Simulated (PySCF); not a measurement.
# doublet RbCl+: levels of theory compared

Aim: a comparison of 4 runs (UHF/STO-3G, UHF/3-21G, UB2PLYP/def2-TZVPP, USCS-MP2/def2-TZVPP) of doublet RbCl+. Input form: a Python script.

The results are computed with PySCF 2.14.0.

1 further run of the same task is left out (set aside as unsound or not needed).

### Step 1. The structure to begin with

RbCl+: 2 atoms, total charge +1, spin state doublet. As SMILES of the parent species, `[Cl][Rb]`. Geometry: a GFN2-xTB relaxation, a rough one for these elements and not checked as a minimum. That shape belongs to the parent species and isn't relaxed for this state.

Bond lengths: Cl1–Rb2 2.715 Å.

### Step 2. The energy at UHF/STO-3G (run 1)

File start.xyz:

```xyz
2

Cl     0.000000     0.000000     0.000000
Rb     0.000000     0.000000     2.714820
```

File job.py:

```python
from pyscf import gto

molecule = gto.M(
    atom='start.xyz',
    basis='sto-3g',
    max_memory=1860,
    spin=1,
    verbose=4,
    charge=1,
)

hf = molecule.UHF()
hf.conv_tol = 1e-10
hf.kernel()
if not hf.converged:
    hf = hf.newton().run(hf.mo_coeff, hf.mo_occ)

e_final = hf.e_tot
print('Final energy', e_final)
```

The run is started by

```sh
$ OMP_NUM_THREADS=1 python job.py
```

Output:

```text
PySCF version 2.14.0

[... 70 lines left out ...]
converged SCF energy = -3362.17204430215  <S^2> = 0.75015783  2S+1 = 2.0001578
Final energy -3362.1720443021486
```

Run time: 1 s. Hardware: 1 thread of Arm Neoverse V1, shared host; peak memory 0.12 GiB.

### Step 3. The energy at UHF/3-21G (run 2)

start.xyz is that of step 2.

File run.py:

```python
from pyscf import gto, scf

mol = gto.Mole()
mol.atom = 'start.xyz'
mol.charge = 1
mol.max_memory = 1860
mol.verbose = 3
mol.spin = 1
mol.basis = '3-21g'
mol.build()

mf = scf.UHF(mol)
mf.conv_tol = 1e-10
mf.kernel()
if not mf.converged:
    mf = mf.newton().run(mf.mo_coeff, mf.mo_occ)

etot = mf.e_tot
print('Final energy', etot)
```

The run is started by

```sh
$ OMP_NUM_THREADS=1 python run.py
```

Output:

```text
converged SCF energy = -3381.81776193829  <S^2> = 0.75062604  2S+1 = 2.0006259
Final energy -3381.817761938288
```

Run time: 0.85 s. Hardware: 1 thread of Arm Neoverse V1, shared host; peak memory 0.12 GiB.

### Step 4. The energy at UB2PLYP/def2-TZVPP (core potential) (run 3)

File input.xyz:

```xyz
2

Cl     0.000000     0.000000     0.000000
Rb     0.000000     0.000000     2.714820
```

File input.py:

```python
from pyscf import gto, dft, mp

mol = gto.M(
    atom='input.xyz',
    spin=1,
    ecp={'Rb': 'def2-svp'},
    verbose=3,
    charge=1,
    basis='def2-tzvpp',
    max_memory=1860,
)

mf = dft.UKS(mol)
mf.xc = '0.53*HF + 0.47*B88, 0.73*LYP'
mf.conv_tol = 1e-10
mf.grids.level = 5
mf.kernel()
if not mf.converged:
    mf = mf.newton().run(mf.mo_coeff, mf.mo_occ)

pt = mp.MP2(mf, frozen=5).run()
e_final = mf.e_tot + 0.27 * pt.e_corr
print('PT2 part  %.8f' % (0.27 * pt.e_corr))
print('E(%s) = %.9f' % ('B2PLYP', e_final))
```

The run is started by

```sh
$ OMP_NUM_THREADS=1 python input.py
```

Output:

```text
WARN: HOMO -0.502165781492878 >= LUMO -0.502165781492882

converged SCF energy = -483.781818620679  <S^2> = 0.7552945  2S+1 = 2.0052875
E(UMP2) = -484.081074336805  E_corr = -0.299255716126515
E(SCS-UMP2) = -484.078168957641  E_corr = -0.296350336962682
PT2 part  -0.08079904
E(B2PLYP) = -483.862617664
```

Wall time 9.9 s (1 thread of Arm Neoverse V1, shared host); peak memory 0.39 GiB.

### Step 5. The energy at USCS-MP2/def2-TZVPP (core potential) (run 4)

File input.py:

```python
from pyscf import gto, mp

mol = gto.M(
    atom=[
    ('Cl', (0.000000, 0.000000, 0.000000)),
    ('Rb', (0.000000, 0.000000, 2.714820)),
],
    basis='def2-tzvpp',
    charge=1,
    verbose=3,
    spin=1,
    ecp={'Rb': 'def2-svp'},
    max_memory=1860,
)

calc0 = mol.UHF()
calc0.conv_tol = 1e-10
calc0.kernel()
if not calc0.converged:
    calc0 = calc0.newton().run(calc0.mo_coeff, calc0.mo_occ)

pt = mp.MP2(calc0, frozen=5).run()
energy = calc0.e_tot + 1.2 * pt.e_corr_os + pt.e_corr_ss / 3
print('Final energy', energy)
```

The run is started by

```sh
$ OMP_NUM_THREADS=1 python input.py
```

Output:

```text
converged SCF energy = -483.116618906808  <S^2> = 0.76016853  2S+1 = 2.0101428
E(UMP2) = -483.367345959341  E_corr = -0.250727052533354
E(SCS-UMP2) = -483.365291889075  E_corr = -0.248672982267186
Final energy -483.3652918890747
```

Wall time 2.5 s (1 thread of Arm Neoverse V1, shared host); peak memory 0.18 GiB.

### Step 6. The series

| run | level | core potential | frozen core orbitals | energy (Eh) | HOMO energy (eV) | LUMO energy (eV) | ⟨S²⟩ | wall time |
| --- | --- | --- | --- | --- | --- | --- | --- | --- |
| 1 | UHF/STO-3G | – | – | -3362.172044 | -16.57 | -4.23 | 0.750 | 1 s |
| 2 | UHF/3-21G | – | – | -3381.817762 | -17.85 | -6.24 | 0.751 | 0.85 s |
| 3 | UB2PLYP/def2-TZVPP (core potential) | def2-svp | 5 | -483.862618 | -15.97 | -9.47 | 0.755 | 9.9 s |
| 4 | USCS-MP2/def2-TZVPP (core potential) | def2-svp | 5 | -483.365292 | -18.08 | -6.05 | 0.760 | 2.5 s |

### Step 7. Outcome

```
                                                         quantity          value
                                              run 4: total energy  -483.36529 Eh
run 4: HOMO energy (Hartree–Fock orbitals) (highest over α and β)      -18.08 eV
 run 4: LUMO energy (Hartree–Fock orbitals) (lowest over α and β)       -6.05 eV
               run 4: correlation energy (5 core orbitals frozen)     -248.7 mEh
                         run 4: ⟨S²⟩ of the reference determinant          0.760
```

What this shows: Some runs of one species differ in core potentials or relativity; totals across that change don't compare. In run 1 the basis is minimal, so the values are rough. In runs 1, 2 relativity is left out where basis or elements ask for it. All runs together took 14 s, the longest 9.9 s.
